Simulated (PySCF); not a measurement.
# CdBr⁺: changing the method, part 2 of 3

PySCF 2.14.0; each run moves one setting of the base script, with the edits that it forces.

### 4 Geometry optimisation

Variant 2 changes step after the SCF: polarizability → optimize.

The input, input.py:

```python
from pyscf import gto, scf
from pyscf.geomopt.geometric_solver import optimize

mol = gto.M(
    atom='Cd 0 0 0; Br 0 0 2.432',
    basis='lanl2dz',
    ecp={'Cd': 'lanl2dz', 'Br': 'lanl2dz'},
    charge=1,
    spin=0,
    verbose=4,
)
mf = scf.RHF(mol)
mf.kernel()
mol_eq = optimize(mf, maxsteps=30)
print('optimised geometry (angstrom)')
print(mol_eq.tostring('raw'))
print('orbital energies (hartree):', mf.mo_energy[..., max(0, mol.nelec[1]-3):mol.nelec[0]+3].round(4))
```

Command:

```console
$ OMP_NUM_THREADS=1 python input.py
```

Output:

```text
PySCF version 2.14.0

[INPUT] verbose = 4
[INPUT] num. atoms = 2
[INPUT] num. electrons = 18
[INPUT] charge = 1
[INPUT] spin (= nelec alpha-beta = 2S) = 0
[INPUT] symmetry False subgroup None
[INPUT] Mole.unit = angstrom
[INPUT] Symbol           X                Y                Z      unit          X                Y                Z       unit  Magmom
[INPUT]  1 Cd     0.000000000000   0.000000000000   0.000000000000 AA    0.000000000000   0.000000000000   0.000000000000 Bohr   0.0
[INPUT]  2 Br     0.000000000000   0.000000000000   2.432000000000 AA    0.000000000000   0.000000000000   4.595813934942 Bohr   0.0

nuclear repulsion = 18.2775023508553
number of shells = 10
number of NR pGTOs = 44
number of NR cGTOs = 26
basis = lanl2dz
ecp = {'Cd': 'lanl2dz', 'Br': 'lanl2dz'}

******** <class 'pyscf.scf.hf.RHF'> ********
method = RHF
initial guess = minao
damping factor = 0
level_shift factor = 0
DIIS = <class 'pyscf.scf.diis.CDIIS'>
diis_start_cycle = 1
diis_space = 8
diis_damp = 0
SCF conv_tol = 1e-09
SCF conv_tol_grad = None
SCF max_cycles = 50
direct_scf = True
direct_scf_tol = 1e-13
Set gradient conv threshold to 3.16228e-05
Initial guess from minao.
init E= -46.3754073900494
  HOMO = -0.0648887965215623  LUMO = 0.0101109457076903  gap/eV = 2.04085
cycle= 1 E= -58.9575762803977  delta_E= -12.6  |g|= 1.01  |ddm|= 4.52
  HOMO = -0.736338689908487  LUMO = -0.354825614044703  gap/eV = 10.38150
cycle= 2 E= -59.2119808661614  delta_E= -0.254  |g|= 0.252  |ddm|= 1.17
  HOMO = -0.596493529220921  LUMO = -0.290776059145464  gap/eV = 8.31900
cycle= 3 E= -59.2330854967579  delta_E= -0.0211  |g|= 0.0348  |ddm|= 0.284
  HOMO = -0.594786653708391  LUMO = -0.287332489429911  gap/eV = 8.36625
cycle= 4 E= -59.2347250750801  delta_E= -0.00164  |g|= 0.0146  |ddm|= 0.0794
  HOMO = -0.589356288290502  LUMO = -0.287360449988752  gap/eV = 8.21773
cycle= 5 E= -59.2351428566087  delta_E= -0.000418  |g|= 0.00274  |ddm|= 0.0551
  HOMO = -0.588754837654436  LUMO = -0.287815371190053  gap/eV = 8.18898
cycle= 6 E= -59.2351583571037  delta_E= -1.55e-05  |g|= 0.000593  |ddm|= 0.0107
  HOMO = -0.588419633821912  LUMO = -0.287927127509447  gap/eV = 8.17682
cycle= 7 E= -59.2351588492027  delta_E= -4.92e-07  |g|= 0.000175  |ddm|= 0.00205
  HOMO = -0.588506322116686  LUMO = -0.287923156147336  gap/eV = 8.17928
cycle= 8 E= -59.2351588689467  delta_E= -1.97e-08  |g|= 3.84e-05  |ddm|= 0.000309
  HOMO = -0.588495803230489  LUMO = -0.287922973096212  gap/eV = 8.17900
cycle= 9 E= -59.2351588703374  delta_E= -1.39e-09  |g|= 4.61e-06  |ddm|= 0.000113
  HOMO = -0.588495397105759  LUMO = -0.287923106316598  gap/eV = 8.17899
cycle= 10 E= -59.2351588703557  delta_E= -1.83e-11  |g|= 5.88e-07  |ddm|= 9.95e-06
  HOMO = -0.58849539201928  LUMO = -0.287923131542151  gap/eV = 8.17899
Extra cycle  E= -59.2351588703559  delta_E= -2.27e-13  |g|= 1.94e-07  |ddm|= 1.06e-06
converged SCF energy = -59.2351588703559
Create scanner for <class 'pyscf.grad.rhf.Gradients'>
Create scanner for <class 'pyscf.scf.hf.RHF'>
input.py

Current date and time:

#|     Arguments passed to driver run_optimizer():      |#
logIni                    <dir>
maxiter                   30
----------------------------------------------------------
Custom engine selected.
Bonds will be generated from interatomic distances less than 1.20 times sum of covalent radii
6 internal coordinates being used (instead of 6 Cartesians)
Internal coordinate system (atoms numbered from 1):
Distance 1-2
Translation-X 1-2
Translation-Y 1-2
Translation-Z 1-2
Rotation-A 1-2
Rotation-B 1-2
Rotation-C 1-2
> ===== Optimization Info: ====
> Job type: Energy minimization
> Maximum number of optimization cycles: 30
> Initial / maximum trust radius (Angstrom): 0.100 / 0.300
> Convergence Criteria:
> Will converge when all 5 criteria are reached:
>  |Delta-E| < 1.00e-06
>  RMS-Grad  < 3.00e-04
>  Max-Grad  < 4.50e-04
>  RMS-Disp  < 1.20e-03
>  Max-Disp  < 1.80e-03
> === End Optimization Info ===

Geometry optimization cycle 1
Cartesian coordinates (Angstrom)
 Atom        New coordinates             dX        dY        dZ
  Cd   0.000000   0.000000   0.000000    0.000000  0.000000  0.000000
  Br   0.000000   0.000000   2.432000    0.000000  0.000000  0.000000

WARN: Mole.unit (angstrom) is changed to Bohr

New geometry
   1 Cd     0.000000000000   0.000000000000   0.000000000000 AA    0.000000000000   0.000000000000   0.000000000000 Bohr
   2 Br     0.000000000000   0.000000000000   2.432000000000 AA    0.000000000000   0.000000000000   4.595813934942 Bohr

******** <class 'pyscf.scf.hf.RHF_Scanner'> ********
method = RHF_Scanner
initial guess = minao
damping factor = 0
level_shift factor = 0
DIIS = <class 'pyscf.scf.diis.CDIIS'>
diis_start_cycle = 1
diis_space = 8
diis_damp = 0
SCF conv_tol = 1e-09
SCF conv_tol_grad = None
SCF max_cycles = 50
direct_scf = True
direct_scf_tol = 1e-13
Set gradient conv threshold to 3.16228e-05
init E= -59.2351588703559
  HOMO = -0.588495387630533  LUMO = -0.287923126720359  gap/eV = 8.17899
cycle= 1 E= -59.235158870356  delta_E= -5.68e-14  |g|= 7.06e-08  |ddm|= 3.26e-07
  HOMO = -0.588495381300198  LUMO = -0.287923128350183  gap/eV = 8.17899
Extra cycle  E= -59.235158870356  delta_E=    0  |g|= 2.61e-08  |ddm|= 1.11e-07
converged SCF energy = -59.235158870356

******** <class 'pyscf.grad.rhf.Gradients_Scanner'> for <class 'pyscf.scf.hf.RHF_Scanner'> ********
unit = Eh/Bohr
--------------- RHF_Scanner gradients ---------------
         x                y                z
0 Cd    -0.0000000000    -0.0000000000     0.0021534316
1 Br     0.0000000000     0.0000000000    -0.0021534316
----------------------------------------------
cycle 1: E = -59.2351588704  dE = -59.2352  norm(grad) = 0.00304541
Step    0 : Gradient = 2.153e-03/2.153e-03 (rms/max) Energy = -59.2351588704
Hessian Eigenvalues: 5.00000e-02 5.00000e-02 5.00000e-02 ... 5.00000e-02 5.00000e-02 1.07353e-01

Geometry optimization cycle 2
Cartesian coordinates (Angstrom)
 Atom        New coordinates             dX        dY        dZ
  Cd   0.000000   0.000000  -0.005307    0.000000  0.000000 -0.005307
  Br  -0.000000  -0.000000   2.437307   -0.000000 -0.000000  0.005307
New geometry
   1 Cd     0.000000000000   0.000000000000  -0.005307480961 AA    0.000000000000   0.000000000000  -0.010029685428 Bohr
   2 Br    -0.000000000000  -0.000000000000   2.437307480961 AA   -0.000000000000  -0.000000000000   4.605843620370 Bohr

******** <class 'pyscf.scf.hf.RHF_Scanner'> ********
method = RHF_Scanner
initial guess = minao
damping factor = 0
level_shift factor = 0
DIIS = <class 'pyscf.scf.diis.CDIIS'>
diis_start_cycle = 1
diis_space = 8
diis_damp = 0
SCF conv_tol = 1e-09
SCF conv_tol_grad = None
SCF max_cycles = 50
direct_scf = True
direct_scf_tol = 1e-13
Set gradient conv threshold to 3.16228e-05
init E= -59.2311557967436
  HOMO = -0.588932949845688  LUMO = -0.289377639160726  gap/eV = 8.15132
cycle= 1 E= -59.2351733702337  delta_E= -0.00402  |g|= 0.00155  |ddm|= 0.0061
  HOMO = -0.587384411281333  LUMO = -0.288389262348834  gap/eV = 8.13607
cycle= 2 E= -59.2351746957023  delta_E= -1.33e-06  |g|= 0.000456  |ddm|= 0.00268
  HOMO = -0.587776645851611  LUMO = -0.288406456878554  gap/eV = 8.14628
cycle= 3 E= -59.2351748478071  delta_E= -1.52e-07  |g|= 0.000164  |ddm|= 0.000715
  HOMO = -0.587770292039368  LUMO = -0.288408803931959  gap/eV = 8.14604
cycle= 4 E= -59.2351748969706  delta_E= -4.92e-08  |g|= 7.95e-05  |ddm|= 0.000466
  HOMO = -0.58780336044006  LUMO = -0.288396515688071  gap/eV = 8.14728
cycle= 5 E= -59.2351749077856  delta_E= -1.08e-08  |g|= 1.77e-05  |ddm|= 0.000277
  HOMO = -0.587808375107069  LUMO = -0.288395871943995  gap/eV = 8.14743
cycle= 6 E= -59.2351749082664  delta_E= -4.81e-10  |g|= 4.55e-06  |ddm|= 5.72e-05
  HOMO = -0.587809197159447  LUMO = -0.288395674757405  gap/eV = 8.14746
Extra cycle  E= -59.2351749082873  delta_E= -2.1e-11  |g|= 1.96e-06  |ddm|= 7.53e-06
converged SCF energy = -59.2351749082873

******** <class 'pyscf.grad.rhf.Gradients_Scanner'> for <class 'pyscf.scf.hf.RHF_Scanner'> ********
unit = Eh/Bohr
--------------- RHF_Scanner gradients ---------------
         x                y                z
0 Cd     0.0000000000    -0.0000000000    -0.0005353222
1 Br    -0.0000000000     0.0000000000     0.0005353222
----------------------------------------------
cycle 2: E = -59.2351749083  dE = -1.60379e-05  norm(grad) = 0.00075706
Step    1 : Displace = 5.307e-03/5.307e-03 (rms/max) Trust = 1.000e-01 (=) Grad = 5.353e-04/5.353e-04 (rms/max) E (change) = -59.2351749083 (-1.604e-05) Quality = 0.743
Hessian Eigenvalues: 5.00000e-02 5.00000e-02 5.00000e-02 ... 5.00000e-02 5.00000e-02 1.34040e-01

Geometry optimization cycle 3
Cartesian coordinates (Angstrom)
 Atom        New coordinates             dX        dY        dZ
  Cd  -0.000000   0.000000  -0.004251   -0.000000  0.000000  0.001057
  Br   0.000000  -0.000000   2.436251    0.000000 -0.000000 -0.001057
New geometry
   1 Cd    -0.000000000000   0.000000000000  -0.004250778650 AA   -0.000000000000   0.000000000000  -0.008032807465 Bohr
   2 Br     0.000000000000  -0.000000000000   2.436250778650 AA    0.000000000000  -0.000000000000   4.603846742407 Bohr

******** <class 'pyscf.scf.hf.RHF_Scanner'> ********
method = RHF_Scanner
initial guess = minao
damping factor = 0
level_shift factor = 0
DIIS = <class 'pyscf.scf.diis.CDIIS'>
diis_start_cycle = 1
diis_space = 8
diis_damp = 0
SCF conv_tol = 1e-09
SCF conv_tol_grad = None
SCF max_cycles = 50
direct_scf = True
direct_scf_tol = 1e-13
Set gradient conv threshold to 3.16228e-05
init E= -59.2359725788041
  HOMO = -0.587722275118637  LUMO = -0.288106870745155  gap/eV = 8.15295
cycle= 1 E= -59.2351759361493  delta_E= 0.000797  |g|= 0.000308  |ddm|= 0.00121
  HOMO = -0.588029108188948  LUMO = -0.288303315700058  gap/eV = 8.15595
cycle= 2 E= -59.2351759882135  delta_E= -5.21e-08  |g|= 9e-05  |ddm|= 0.000532
  HOMO = -0.587951583858575  LUMO = -0.288299730597882  gap/eV = 8.15394
cycle= 3 E= -59.2351759941598  delta_E= -5.95e-09  |g|= 3.23e-05  |ddm|= 0.000141
  HOMO = -0.587952938866926  LUMO = -0.288299272938292  gap/eV = 8.15399
cycle= 4 E= -59.2351759960786  delta_E= -1.92e-09  |g|= 1.57e-05  |ddm|= 9.21e-05
  HOMO = -0.58794639723649  LUMO = -0.288301690035842  gap/eV = 8.15375
cycle= 5 E= -59.2351759964993  delta_E= -4.21e-10  |g|= 3.51e-06  |ddm|= 5.47e-05
  HOMO = -0.587945766606461  LUMO = -0.28830160197626  gap/eV = 8.15373
Extra cycle  E= -59.2351759965135  delta_E= -1.42e-11  |g|= 1.75e-06  |ddm|= 6.69e-06
converged SCF energy = -59.2351759965135

******** <class 'pyscf.grad.rhf.Gradients_Scanner'> for <class 'pyscf.scf.hf.RHF_Scanner'> ********
unit = Eh/Bohr
--------------- RHF_Scanner gradients ---------------
         x                y                z
0 Cd     0.0000000000    -0.0000000000    -0.0000088163
1 Br    -0.0000000000     0.0000000000     0.0000088163
----------------------------------------------
cycle 3: E = -59.2351759965  dE = -1.08823e-06  norm(grad) = 1.24681e-05
Step    2 : Displace = 1.057e-03/1.057e-03 (rms/max) Trust = 1.000e-01 (=) Grad = 8.816e-06/8.816e-06 (rms/max) E (change) = -59.2351759965 (-1.088e-06) Quality = 1.018
Hessian Eigenvalues: 5.00000e-02 5.00000e-02 5.00000e-02 ... 5.00000e-02 5.00000e-02 1.31832e-01

Geometry optimization cycle 4
Cartesian coordinates (Angstrom)
 Atom        New coordinates             dX        dY        dZ
  Cd  -0.000000   0.000000  -0.004233   -0.000000  0.000000  0.000018
  Br   0.000000  -0.000000   2.436233    0.000000 -0.000000 -0.000018
New geometry
   1 Cd    -0.000000000000   0.000000000000  -0.004233084237 AA   -0.000000000000   0.000000000000  -0.007999369870 Bohr
   2 Br     0.000000000000  -0.000000000000   2.436233084237 AA    0.000000000000  -0.000000000000   4.603813304812 Bohr

******** <class 'pyscf.scf.hf.RHF_Scanner'> ********
method = RHF_Scanner
initial guess = minao
damping factor = 0
level_shift factor = 0
DIIS = <class 'pyscf.scf.diis.CDIIS'>
diis_start_cycle = 1
diis_space = 8
diis_damp = 0
SCF conv_tol = 1e-09
SCF conv_tol_grad = None
SCF max_cycles = 50
direct_scf = True
direct_scf_tol = 1e-13
Set gradient conv threshold to 3.16228e-05
init E= -59.2351893483217
  HOMO = -0.587944018061551  LUMO = -0.288296960551947  gap/eV = 8.15381
cycle= 1 E= -59.2351759968032  delta_E= 1.34e-05  |g|= 5.28e-06  |ddm|= 2.13e-05
  HOMO = -0.587949042317787  LUMO = -0.288300258882576  gap/eV = 8.15386
cycle= 2 E= -59.235175996823  delta_E= -1.98e-11  |g|= 1.87e-06  |ddm|= 9.64e-06
  HOMO = -0.587947432059937  LUMO = -0.288300228401077  gap/eV = 8.15382
Extra cycle  E= -59.2351759968264  delta_E= -3.44e-12  |g|= 7.58e-07  |ddm|= 3.55e-06
converged SCF energy = -59.2351759968264

******** <class 'pyscf.grad.rhf.Gradients_Scanner'> for <class 'pyscf.scf.hf.RHF_Scanner'> ********
unit = Eh/Bohr
--------------- RHF_Scanner gradients ---------------
         x                y                z
0 Cd    -0.0000000000     0.0000000000    -0.0000000814
1 Br     0.0000000000    -0.0000000000     0.0000000814
----------------------------------------------
cycle 4: E = -59.2351759968  dE = -3.12937e-10  norm(grad) = 1.151e-07
Step    3 : Displace = 1.769e-05/1.769e-05 (rms/max) Trust = 1.414e-01 (+) Grad = 8.139e-08/8.139e-08 (rms/max) E (change) = -59.2351759968 (-3.129e-10) Quality = 1.062
Hessian Eigenvalues: 5.00000e-02 5.00000e-02 5.00000e-02 ... 5.00000e-02 5.00000e-02 1.31832e-01
Converged! =D

    #| If this code has benefited your research, please support us by citing: |#
    #| Wang, L.-P.; Song, C.C. (2016) "Geometry optimization made simple with |#
    #| translation and rotation coordinates", J. Chem, Phys. 144, 214108.     |#
    #|                                     |#
optimised geometry (angstrom)
Cd         -0.00000000        0.00000000       -0.00423308
Br          0.00000000       -0.00000000        2.43623308
orbital energies (hartree): [-0.6319 -0.5885 -0.5885 -0.2879 -0.1519 -0.1519]
```

It took 1.7 s on 1 thread of Arm Neoverse V2, shared host.

Result: at the starting geometry E(SCF) = -59.235159 Eh (no change), 10 cycles, optimised bond 2.440 Å in 4 steps; the optimisation lowers the energy by 0.000 eV.

The steps of the relaxation:

```
step  energy from step 1 (hartree)
   1                      0.000000
   2                     -0.000016
   3                     -0.000017
   4                     -0.000017
```

The bond:

```
   bond  before (Å)  after (Å)  change (Å)
Cd1–Br2       2.432      2.440      +0.008
```

[end of part 2 of 3]
